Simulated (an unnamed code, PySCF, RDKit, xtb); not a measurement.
# CH11FSi4: ranking a sample of isomers, part 2 of 2

Which of a sample of isomers of CH11FSi4 is the most stable in the gas at 298.15 K, and what are its properties? The sample is small against all isomers, and the most stable one of this formula need not be in it.

xtb, the unnamed code and PySCF; isolated molecules.

**11. c454a at CCSD(T)/def2-SVP**

The input, input.yaml:

```yaml
basis:
  gaussian:
    orbitals: def2-SVP
crystal:
  periodic: [false, false, false]
  atoms:
    - {symbol: C, position_ang: [2.203056, 0.571907, 2.082815]}
    - {symbol: F, position_ang: [3.324073, 1.096643, -0.448878]}
    - {symbol: Si, position_ang: [3.572222, 0.180097, 0.884984]}
    - {symbol: Si, position_ang: [0.458367, 0.545448, 1.318702]}
    - {symbol: Si, position_ang: [-0.077036, -1.604952, 0.534580]}
    - {symbol: Si, position_ang: [0.274569, 2.067667, -0.466820]}
    - {symbol: H, position_ang: [4.918463, 0.527247, 1.419457]}
    - {symbol: H, position_ang: [3.535119, -1.248804, 0.465478]}
    - {symbol: H, position_ang: [2.375288, 1.575143, 2.513599]}
    - {symbol: H, position_ang: [2.237201, -0.148102, 2.921490]}
    - {symbol: H, position_ang: [-0.537975, 0.918375, 2.376100]}
    - {symbol: H, position_ang: [0.765130, -1.951487, -0.651789]}
    - {symbol: H, position_ang: [-1.514367, -1.649542, 0.124332]}
    - {symbol: H, position_ang: [0.151705, -2.640233, 1.591923]}
    - {symbol: H, position_ang: [0.760121, 1.464231, -1.742009]}
    - {symbol: H, position_ang: [1.045242, 3.316432, -0.180095]}
    - {symbol: H, position_ang: [-1.168022, 2.430312, -0.635351]}
correlation:
  method: ccsd_t
  frozen_orbitals: {F: 1, Si: 5, H: 0, C: 1}
```

Started as:

```bash
dft run input.yaml --threads 4 --pin off --max-ram 7830MiB --events-out events.jsonl --progress --plain --runs-dir runs
```

What it wrote, cut to the lines that bear on the results:

```text
Warning: RAYON_NUM_THREADS=4 ignored (pool sized by the plan → 4); use --threads N
Functional definition: HF
  name "HF"
[...]
1507 factors; integrals over basis functions are off by at most 1.2e-3 eV
[...]
mean field -35348.38519444 eV, -1299.0291958997 hartree, gradient 2.9e-6 eV, S^2 0.000000; 0 other end points of the search recorded, 0 dependent functions left out
22 core orbitals not correlated: weight in the atoms' cores, before any rotation towards them, 1.000 or more for the frozen orbitals, at most 0.000 for the correlated occupied ones
reference -35348.38519444 eV, -1299.0291958997 hartree; 19, 19 occupied and 114, 114 virtual orbitals, 1507 factors
second order -19.94514806 eV of doubles, -0.00000000 eV of singles
cycle   1  -21.64018663 eV  change    -1.7e0 eV  update   1.2e-1
[...]
cycle   8  -22.47432788 eV  change    2.4e-5 eV  update   3.4e-5
perturbative correction -0.57442772 eV, -0.0211098293 hartree
Total energy: -35371.43395004 eV, -1299.8762220448 hartree
```

Run time: 23 s. Hardware: 4 threads of Arm Neoverse V2, shared host; peak memory 1.2 GiB.

**12. Putting it together**

Energies in kcal/mol from c048a; G adds the thermal terms to the CCSD(T)/def2-SVP + MP2/def2-TZVPP - MP2/def2-SVP energy. The columns left of the relaxed level are at the tight-binding geometries.

```csv
label,SMILES,spin,GFN2-xTB,HF/STO-3G,r2SCAN-D4/def2-SVP,"r2SCAN-D4/def2-SVP, relaxed",HF/def2-SVP,MP2/def2-SVP,CCSD(T)/def2-SVP + MP2/def2-TZVPP - MP2/def2-SVP,G,share at equilibrium,T1
c048a,C[Si@H](F)[SiH]([SiH3])[SiH3],singlet,0.0,0.0,0.0,0.0,0.0,0.0,0.0,0.0,51.1 %,0.012
c454a,F[SiH2]C[SiH]([SiH3])[SiH3],singlet,-7.8,7.0,2.8,2.7,0.6,0.2,0.6,0.0,48.2 %,0.012
c624a,F[SiH2][SiH2]C([SiH3])[SiH3],singlet,-14.0,16.2,9.0,8.7,4.0,3.4,3.6,2.5,0.7 %,0.012
c585c,F[SiH2][Si@@H]([SiH3])C[SiH3],singlet,-8.6,11.0,9.6,8.0,5.5,5.5,5.2,4.6,< 0.1 %,0.012
c577a,F[SiH2][SiH2]C[SiH2][SiH3],singlet,-7.9,10.5,10.7,10.1,7.1,7.9,6.3,6.4,< 0.1 %,0.012
```

Lowest found: c048a, `C[Si@H](F)[SiH]([SiH3])[SiH3]`, a singlet. Bond lengths: C1–Si3 1.865 Å, F2–Si3 1.643 Å, Si3–Si4 2.353 Å, Si4–Si5 2.345 Å, Si4–Si6 2.347 Å, C1–H7 1.103 Å, C1–H8 1.102 Å, C1–H9 1.101 Å, Si3–H10 1.495 Å, Si4–H11 1.501 Å, Si5–H12 1.495 Å, Si5–H13 1.495 Å, Si5–H14 1.496 Å, Si6–H15 1.494 Å, Si6–H16 1.496 Å, Si6–H17 1.493 Å. Some angles: C1–Si3–F2 108.7°, C1–Si3–Si4 113.8°, F2–Si3–Si4 105.9°, Si3–Si4–Si5 110.7°, Si3–Si4–Si6 104.7°, Si5–Si4–Si6 110.4°, C1–Si3–H10 110.7°, F2–Si3–H10 106.4°, Si4–Si3–H10 110.9°, Si3–C1–H7 110.3°.

```xyz
17

C     0.2791    2.7407   -0.8901
F     2.1551    0.6489   -0.3942
Si    0.8166    1.3585    0.2413
Si   -0.7763   -0.3580    0.4670
Si   -1.7363   -0.3199    2.6058
Si    0.4368   -2.3417    0.1501
H    -0.5992    3.2585   -0.4703
H     1.0849    3.4817   -1.0169
H     0.0029    2.3544   -1.8838
H     1.2174    1.8941    1.5783
H    -1.8421   -0.2293   -0.5818
H    -0.6545   -0.4981    3.6225
H    -2.7361   -1.4193    2.7683
H    -2.4173    0.9873    2.8623
H     1.5523   -2.3823    1.1434
H    -0.4288   -3.5443    0.3552
H     1.0067   -2.3864   -1.2295
```

**13. Density, orbitals and dipole (PBE0/def2-SVPD)**

The input, input.yaml:

```yaml
crystal:
  periodic: [false, false, false]
  atoms:
    - {symbol: C, position_ang: [0.279056, 2.740690, -0.890142]}
    - {symbol: F, position_ang: [2.155070, 0.648940, -0.394171]}
    - {symbol: Si, position_ang: [0.816583, 1.358515, 0.241304]}
    - {symbol: Si, position_ang: [-0.776253, -0.358028, 0.466961]}
    - {symbol: Si, position_ang: [-1.736307, -0.319877, 2.605767]}
    - {symbol: Si, position_ang: [0.436848, -2.341745, 0.150124]}
    - {symbol: H, position_ang: [-0.599162, 3.258454, -0.470339]}
    - {symbol: H, position_ang: [1.084910, 3.481679, -1.016904]}
    - {symbol: H, position_ang: [0.002903, 2.354428, -1.883799]}
    - {symbol: H, position_ang: [1.217410, 1.894122, 1.578332]}
    - {symbol: H, position_ang: [-1.842066, -0.229325, -0.581793]}
    - {symbol: H, position_ang: [-0.654516, -0.498128, 3.622538]}
    - {symbol: H, position_ang: [-2.736111, -1.419326, 2.768326]}
    - {symbol: H, position_ang: [-2.417319, 0.987269, 2.862287]}
    - {symbol: H, position_ang: [1.552334, -2.382275, 1.143437]}
    - {symbol: H, position_ang: [-0.428753, -3.544279, 0.355210]}
    - {symbol: H, position_ang: [1.006671, -2.386407, -1.229537]}
basis:
  gaussian: {orbitals: def2-SVPD}
output: {forces: true, orbitals: {seedname: orbitals}}
hamiltonian: {xc: pbe0}
```

Started as:

```bash
dft run input.yaml --threads 4 --pin off --max-ram 7830MiB --events-out events.jsonl --progress --plain --runs-dir runs
```

What it wrote, cut to the lines that bear on the results:

```text
Warning: RAYON_NUM_THREADS=4 ignored (pool sized by the plan → 4); use --threads N
Functional definition: PBE0
  name "PBE0"
[...]
2038 factors; their error is unknown
[...]
mean field -35415.79082003 eV, -1301.5063069510 hartree, gradient 7.7e-5 eV, S^2 0.000000; 0 other end points of the search recorded, 0 dependent functions left out
[...]
reference -35415.79087040 eV, -1301.5063088020 hartree; 41, 41 occupied and 186, 186 virtual orbitals, 2038 factors
[...]
Atom 12 at    -2.736111    -1.419326     2.768326 Å, force     0.007320     0.007672    -0.006095 eV/Å
Atom 13 at    -2.417319     0.987269     2.862287 Å, force    -0.000290    -0.008537     0.000756 eV/Å
Atom 14 at     1.552334    -2.382275     1.143437 Å, force    -0.001696    -0.007691    -0.002539 eV/Å
Atom 15 at    -0.428753    -3.544279     0.355210 Å, force     0.000404     0.006105    -0.001142 eV/Å
Atom 16 at     1.006671    -2.386407    -1.229537 Å, force    -0.003476    -0.002645     0.004262 eV/Å
Dipole moment:    -0.289817     0.256918    -0.016891 e Å
```

It took 7.5 s on 4 threads of Arm Neoverse V2, shared host; peak memory 0.93 GiB.

**14. Electronic excitations (TD-PBE0/def2-SVPD)**

An in-house driver calls PySCF's response routines at TD-PBE0/def2-SVPD; it has no typed input.

What it wrote:

```text
coarse grid: 15488 points
cycle   1  E = -1301.2891421526  dE = -1.765e-01  |g| = 5.402e-01  |ddm| = 4.671e+00
cycle   2  E = -1301.2227811318  dE =  6.636e-02  |g| = 8.353e-01  |ddm| = 1.382e+00
cycle   3  E = -1301.3465925796  dE = -1.238e-01  |g| = 7.534e-02  |ddm| = 7.990e-01
cycle   4  E = -1301.3475994417  dE = -1.007e-03  |g| = 3.006e-02  |ddm| = 1.151e-01
cycle   5  E = -1301.3478290254  dE = -2.296e-04  |g| = 4.100e-03  |ddm| = 3.819e-02
cycle   6  E = -1301.3478341405  dE = -5.115e-06  |g| = 9.777e-04  |ddm| = 1.086e-02
final grid: 129608 points
cycle   7  E = -1301.5064461544  dE = -1.530e-05  |g| = 4.399e-03  |ddm| = 5.915e-02
cycle   8  E = -1301.5064436344  dE =  2.520e-06  |g| = 5.336e-03  |ddm| = 1.143e-02
cycle   9  E = -1301.5064514814  dE = -7.847e-06  |g| = 1.487e-04  |ddm| = 6.009e-03
cycle  10  E = -1301.5064514848  dE = -3.403e-09  |g| = 1.271e-04  |ddm| = 4.134e-04
cycle  11  E = -1301.5064514878  dE = -3.006e-09  |g| = 2.296e-05  |ddm| = 1.387e-04
cycle  12  E = -1301.5064514880  dE = -1.405e-10  |g| = 5.064e-06  |ddm| = 4.417e-05
converged SCF energy = -1301.5064514880

Static polarisability (au): isotropic 133.833, principal 111.596 141.352 148.552

Singlet excitations
state   eV       nm        f      main configurations
  1   5.9552    208.2   0.03227   H->L 0.86
  2   6.2270    199.1   0.00788   H->L+1 0.96
  3   6.3420    195.5   0.02924   H-1->L 0.79, H->L+2 0.12
  4   6.6050    187.7   0.03225   H-1->L+1 0.44, H-1->L+2 0.27, H->L+2 0.21
  5   6.8444    181.1   0.04441   H->L+3 0.66, H->L+5 0.09
  6   6.9253    179.0   0.02891   H-1->L+2 0.26, H->L+3 0.24, H->L+2 0.22
  7   6.9512    178.4   0.14561   H-1->L+1 0.28, H->L+2 0.17, H-1->L+2 0.17
  8   6.9968    177.2   0.05394   H->L+5 0.64, H-1->L+2 0.11, H->L+4 0.08

Triplet excitations (Tamm-Dancoff, eV): 5.2260 5.6015 5.7704
```

The roots found:

```csv
excited state,energy (eV),strength
1,5.955,0.0323
2,6.227,0.0079
3,6.342,0.0292
4,6.605,0.0323
5,6.844,0.0444
6,6.925,0.0289
7,6.951,0.1456
8,6.997,0.0539
```

**15. NMR shieldings (GIAO PBE0/pcSseg-1)**

An in-house driver calls PySCF's response routines at GIAO PBE0/pcSseg-1; it has no typed input.

What it wrote:

```text
coarse grid: 15488 points
cycle   1  E = -1301.8080031832  dE = -1.479e-01  |g| = 5.890e-01  |ddm| = 3.555e+00
cycle   2  E = -1301.7404901031  dE =  6.751e-02  |g| = 8.949e-01  |ddm| = 1.315e+00
cycle   3  E = -1301.8705640208  dE = -1.301e-01  |g| = 7.604e-02  |ddm| = 8.556e-01
cycle   4  E = -1301.8715022887  dE = -9.383e-04  |g| = 2.930e-02  |ddm| = 7.753e-02
cycle   5  E = -1301.8717058699  dE = -2.036e-04  |g| = 4.606e-03  |ddm| = 2.884e-02
cycle   6  E = -1301.8717108305  dE = -4.961e-06  |g| = 9.307e-04  |ddm| = 6.757e-03
final grid: 129608 points
cycle   7  E = -1301.9083557841  dE = -1.830e-05  |g| = 4.808e-03  |ddm| = 1.652e-02
cycle   8  E = -1301.9083536157  dE =  2.168e-06  |g| = 5.414e-03  |ddm| = 8.238e-03
cycle   9  E = -1301.9083611331  dE = -7.517e-06  |g| = 3.452e-04  |ddm| = 4.678e-03
cycle  10  E = -1301.9083611526  dE = -1.954e-08  |g| = 8.186e-05  |ddm| = 3.841e-04
cycle  11  E = -1301.9083611539  dE = -1.305e-09  |g| = 3.748e-05  |ddm| = 1.277e-04
cycle  12  E = -1301.9083611541  dE = -1.942e-10  |g| = 9.345e-06  |ddm| = 3.512e-05
converged SCF energy = -1301.9083611541

GIAO shielding tensors (ppm)
atom      isotropic    diamagn.    paramagn.     s11        s22        s33       span
  0 C      181.515     255.477     -73.962    166.921    187.692    189.934     23.013
  1 F      391.550     472.348     -80.797    356.812    396.317    421.522     64.710
  2 Si     316.299     879.580    -563.281    242.125    310.833    395.940    153.816
  3 Si     481.436     884.497    -403.062    469.089    482.231    492.987     23.898
  4 Si     456.239     880.294    -424.055    448.748    453.321    466.647     17.899
  5 Si     455.704     880.653    -424.949    449.167    454.844    463.102     13.935
  6 H       31.170      30.271       0.899     26.879     29.085     37.545     10.666
  7 H       30.243      27.485       2.758     25.791     27.117     37.820     12.029
  8 H       30.437      31.757      -1.320     26.229     29.026     36.055      9.826
  9 H       25.728      29.883      -4.155     23.029     24.641     29.513      6.484
 10 H       28.220      31.904      -3.684     24.903     25.832     33.924      9.021
 11 H       27.678      29.148      -1.469     24.457     25.826     32.753      8.296
 12 H       27.556      28.664      -1.108     23.998     25.347     33.324      9.326
 13 H       27.654      28.922      -1.269     23.912     25.809     33.240      9.328
 14 H       27.614      29.601      -1.988     24.519     25.754     32.568      8.049
 15 H       27.588      29.221      -1.633     23.912     25.440     33.410      9.498
 16 H       27.391      29.487      -2.095     23.523     25.783     32.869      9.346
```

Isotropic shieldings, averaged over atoms that the bond graph makes equivalent (absolute, not shifts):

```csv
atoms,shielding (ppm)
C1,181.5
F2,391.6
Si3,316.3
Si4,481.4
"Si5, Si6",456.0
"H7, H8, H9",30.62
H10,25.73
H11,28.22
"H12, H13, H14, H15, H16, H17",27.58
```

**16. The cation at the same geometry (PBE0/def2-SVPD)**

input.yaml, as its differences from that of step 13:

```diff
@@ -22,3 +22,4 @@
   gaussian: {orbitals: def2-SVPD}
-output: {forces: true, orbitals: {seedname: orbitals}}
+magnetization: {spin_polarized: true, initial_magnetization: 1}
 hamiltonian: {xc: pbe0}
+total_charge: 1
```

Started as:

```bash
dft run input.yaml --threads 4 --pin off --max-ram 7830MiB --events-out events.jsonl --progress --plain --runs-dir runs
```

What it wrote, cut to the lines that bear on the results:

```text
Warning: RAYON_NUM_THREADS=4 ignored (pool sized by the plan → 4); use --threads N
[... 2 set-up lines as earlier in the session ...]
[...]
2038 factors; their error is unknown
[...]
mean field -35406.37209638 eV, -1301.1601752408 hartree, gradient 5.6e-6 eV, S^2 0.755877; 5 other end points of the search recorded, 0 dependent functions left out
reference -35406.37214566 eV, -1301.1601770521 hartree; 41, 40 occupied and 186, 187 virtual orbitals, 2038 factors
Total energy: -35406.37214566 eV, -1301.1601770521 hartree
```

Wall time 23 s (4 threads of Arm Neoverse V2, shared host); peak memory 1.2 GiB.

Difference from the parent: 9.42 eV.

**17. The anion at the same geometry (PBE0/def2-SVPD)**

The input, input.yaml:

```yaml
crystal:
  periodic: [false, false, false]
  atoms:
    - symbol: C
      position_ang: [0.279056, 2.740690, -0.890142]
    - symbol: F
      position_ang: [2.155070, 0.648940, -0.394171]
    - symbol: Si
      position_ang: [0.816583, 1.358515, 0.241304]
    - symbol: Si
      position_ang: [-0.776253, -0.358028, 0.466961]
    - symbol: Si
      position_ang: [-1.736307, -0.319877, 2.605767]
    - symbol: Si
      position_ang: [0.436848, -2.341745, 0.150124]
    - symbol: H
      position_ang: [-0.599162, 3.258454, -0.470339]
    - symbol: H
      position_ang: [1.084910, 3.481679, -1.016904]
    - symbol: H
      position_ang: [0.002903, 2.354428, -1.883799]
    - symbol: H
      position_ang: [1.217410, 1.894122, 1.578332]
    - symbol: H
      position_ang: [-1.842066, -0.229325, -0.581793]
    - symbol: H
      position_ang: [-0.654516, -0.498128, 3.622538]
    - symbol: H
      position_ang: [-2.736111, -1.419326, 2.768326]
    - symbol: H
      position_ang: [-2.417319, 0.987269, 2.862287]
    - symbol: H
      position_ang: [1.552334, -2.382275, 1.143437]
    - symbol: H
      position_ang: [-0.428753, -3.544279, 0.355210]
    - symbol: H
      position_ang: [1.006671, -2.386407, -1.229537]
basis:
  gaussian:
    orbitals: def2-SVPD
total_charge: -1
magnetization:
  spin_polarized: true
  initial_magnetization: 1
hamiltonian:
  xc: pbe0
scf:
  lower_state_search: "off"
```

Started as:

```bash
dft run input.yaml --threads 4 --pin off --max-ram 7830MiB --events-out events.jsonl --progress --plain --runs-dir runs
```

What it wrote, cut to the lines that bear on the results:

```text
Warning: RAYON_NUM_THREADS=4 ignored (pool sized by the plan → 4); use --threads N
[... 2 set-up lines as earlier in the session ...]
[...]
2038 factors; their error is unknown
[...]
mean field -35415.12839411 eV, -1301.4819632475 hartree, gradient 8.5e-6 eV, S^2 0.752614; 0 other end points of the search recorded, 0 dependent functions left out
reference -35415.12845860 eV, -1301.4819656172 hartree; 42, 41 occupied and 185, 186 virtual orbitals, 2038 factors
Total energy: -35415.12845860 eV, -1301.4819656172 hartree
Checks for a lower state left out: stability, starts, cluster_reference, orbital_swaps, neighbouring_geometries, increment
```

It took 9.9 s on 4 threads of Arm Neoverse V2, shared host; peak memory 1 GiB.

Parent less the species with the added electron: -0.66 eV. The extra electron isn't bound at this geometry, so the number measures the basis, not the molecule.

**18. The triplet at the same geometry (PBE0/def2-SVPD)**

input.yaml, as its differences from that of step 17:

```diff
@@ -38,11 +38,4 @@
 basis:
-  gaussian:
-    orbitals: def2-SVPD
-total_charge: -1
-magnetization:
-  spin_polarized: true
-  initial_magnetization: 1
-hamiltonian:
-  xc: pbe0
-scf:
-  lower_state_search: "off"
+  gaussian: {orbitals: def2-SVPD}
+magnetization: {spin_polarized: true, initial_magnetization: 2}
+hamiltonian: {xc: {name: PBE0}}
```

Started as:

```bash
dft run input.yaml --threads 4 --pin off --max-ram 7830MiB --events-out events.jsonl --progress --plain --runs-dir runs
```

What it wrote, cut to the lines that bear on the results:

```text
Warning: RAYON_NUM_THREADS=4 ignored (pool sized by the plan → 4); use --threads N
[... 2 set-up lines as earlier in the session ...]
[...]
2038 factors; their error is unknown
[...]
mean field -35410.55798232 eV, -1301.3140037121 hartree, gradient 1.7e-5 eV, S^2 2.006948; 6 other end points of the search recorded, 0 dependent functions left out
reference -35410.55805061 eV, -1301.3140062217 hartree; 42, 40 occupied and 185, 187 virtual orbitals, 2038 factors
Total energy: -35410.55805061 eV, -1301.3140062217 hartree
```

Wall time 24 s (4 threads of Arm Neoverse V2, shared host); peak memory 1.2 GiB.

It lies 5.23 eV above the singlet.

**19. What came out**

What follows sums up all 2 parts.

| quantity | value |
| --- | --- |
| lowest structure found | C[Si@H](F)[SiH]([SiH3])[SiH3], singlet |
| next finalist | F[SiH2]C[SiH]([SiH3])[SiH3], singlet, 0.0 kcal/mol higher in G |
| share at equilibrium, among the finalists | 51.1 % |
| funnel | 31 starts, 31 minima at GFN2-xTB, 14 screening runs, 6 relaxed, 5 ranked |
| dipole moment (PBE0/def2-SVPD) | 1.86 D |
| HOMO energy (PBE0/def2-SVPD) | -7.79 eV |
| LUMO energy (PBE0/def2-SVPD) | -0.66 eV |
| HOMO–LUMO gap (PBE0/def2-SVPD) | 7.13 eV |
| lowest excitation (TD-PBE0/def2-SVPD) | 5.96 eV (f = 0.032) |
| strongest of the states computed, same level | 6.95 eV (f = 0.146) |
| lowest triplet excitation, same level, Tamm-Dancoff | 5.23 eV |
| vertical ionisation energy | 9.42 eV |
| vertical electron affinity | -0.66 eV (unbound: the value depends on the basis) |
| vertical triplet less singlet | +5.23 eV |

**Reading.** The lowest structure found is `C[Si@H](F)[SiH]([SiH3])[SiH3]`. Its margin of 0.0 kcal/mol is inside the likely error of CCSD(T)/def2-SVP + MP2/def2-TZVPP - MP2/def2-SVP with harmonic terms (about 1.5 kcal/mol), so the order of the first two is not settled. HF/STO-3G, r2SCAN-D4/def2-SVP, r2SCAN-D4/def2-SVP, relaxed, HF/def2-SVP and MP2/def2-SVP already put its bonding pattern lowest among the structures in one piece; GFN2-xTB favours the singlet F[SiH2][SiH2]C([SiH3])[SiH3] (c624b, not a finalist). 10 minima inside the window were never screened. The search is not exhaustive (a finite list of starts, one conformer a finalist), so a lower isomer can't be ruled out. Only 9 drawn patterns were tried, so whole families of isomers are missing, and the result ranks this sample alone. The lowest isomer need not be the one that is made and kept in a bottle, which depends on barriers.
